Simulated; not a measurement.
# Al3Ni2: the cost of one run

Program: an electronic-structure code. Level of theory: DFT PBE, scalar-relativistic, plane waves, PAW. These are calculated values, not measurements.

## 1. The starting structure

It takes space group P6_3/mmc (No. 194, hexagonal). Conventional cell: a = 2.777 Å, b = 2.777 Å, c = 20.585 Å, α = 90.00°, β = 90.00°, γ = 120.00°. Around Al (site symmetry 3m) lie 3 Ni at 2.42 Å and 9 Al at 2.78 to 2.85 Å. Al (site symmetry -6m2) is surrounded by 12 Al at 2.78 to 2.85 Å. Ni (site symmetry 3m) is surrounded by 3 Al at 2.42 Å and 9 Ni at 2.53 to 2.78 Å.

Coordinates:

```xyz
10
Lattice="2.7774 0.0000 0.0000 -1.3887 2.4053 0.0000 0.0000 0.0000 20.5847" Properties=species:S:1:pos:R:3 pbc="T T T"
Al    0.0000    1.6035    2.7915
Al    0.0000    1.6035    7.5009
Al    0.0000    1.6035   15.4385
Al    1.3887    0.8018    5.1462
Al    1.3887    0.8018   13.0838
Al    1.3887    0.8018   17.7932
Ni    0.0000    1.6035   19.6061
Ni    0.0000    1.6035   11.2710
Ni    1.3887    0.8018    0.9786
Ni    1.3887    0.8018    9.3138
```

The cell was relaxed beforehand at this level, from a generated guess; it is a trial structure. At a tolerance of 0.05 Å it has space group P6_3/mmc (No. 194); it has 13.75 Å³/atom, an uncorrected energy of -0.11 eV/atom over the elements.

## 2. Bands, states and charges

File input.yaml:

```yaml
crystal:
  lattice:
    - [2.7773767159, 0.0, 0.0]
    - [-1.388688358, 2.4052787918, 0.0]
    - [0.0, 0.0, 20.584725904]
  atoms:
    - { symbol: Al, position: [0.3333333333, 0.6666666667, 0.1356093587] }
    - { symbol: Al, position: [0.3333333333, 0.6666666667, 0.3643906413] }
    - { symbol: Al, position: [0.3333333333, 0.6666666667, 0.75] }
    - { symbol: Al, position: [0.6666666667, 0.3333333333, 0.25] }
    - { symbol: Al, position: [0.6666666667, 0.3333333333, 0.6356093587] }
    - { symbol: Al, position: [0.6666666667, 0.3333333333, 0.8643906413] }
    - { symbol: Ni, position: [0.3333333333, 0.6666666667, 0.9524595577] }
    - { symbol: Ni, position: [0.3333333333, 0.6666666667, 0.5475404423] }
    - { symbol: Ni, position: [0.6666666667, 0.3333333333, 0.0475404423] }
    - { symbol: Ni, position: [0.6666666667, 0.3333333333, 0.4524595577] }
basis:
  ecutwfc: 420
kpoints:
  mp_grid: { grid: [18, 18, 2] }
  band_path:
    path:
      - [[0.0, 0.0, 0.0], [0.5, 0.0, 0.0], [0.33333333, 0.33333333, 0.0], [0.0, 0.0, 0.0], [0.0, 0.0, 0.5], [0.5, 0.0, 0.5], [0.33333333, 0.33333333, 0.5], [0.0, 0.0, 0.5]]
      - [[0.5, 0.0, 0.5], [0.5, 0.0, 0.0]]
      - [[0.33333333, 0.33333333, 0.5], [0.33333333, 0.33333333, 0.0]]
    npoints: 14
hamiltonian:
  xc: pbe
scf:
  occupations: { method: gaussian, width: 0.1 }
  n_extra_bands: 25
output:
  forces: true
  stress: true
  eigenvalues: true
  populations: true
  dos: { projected: true, de: 0.02, nscf_kmesh: { grid: [22, 22, 3] } }
  bader: true
  write_density: true
  write_potential: true
  elf: true
  volumetric_format: npy
```

Launch:

```bash
dft run input.yaml --threads 1 --pin off --max-ram 2560MiB --backend cpu --events-out ev --progress --plain --runs-dir out
```

**Question.** How long does this run take on 1 thread of Intel Xeon 6975P-C (Granite Rapids), shared host, and how much memory does it need?

About 2.1 min, with a peak of 1 GiB.
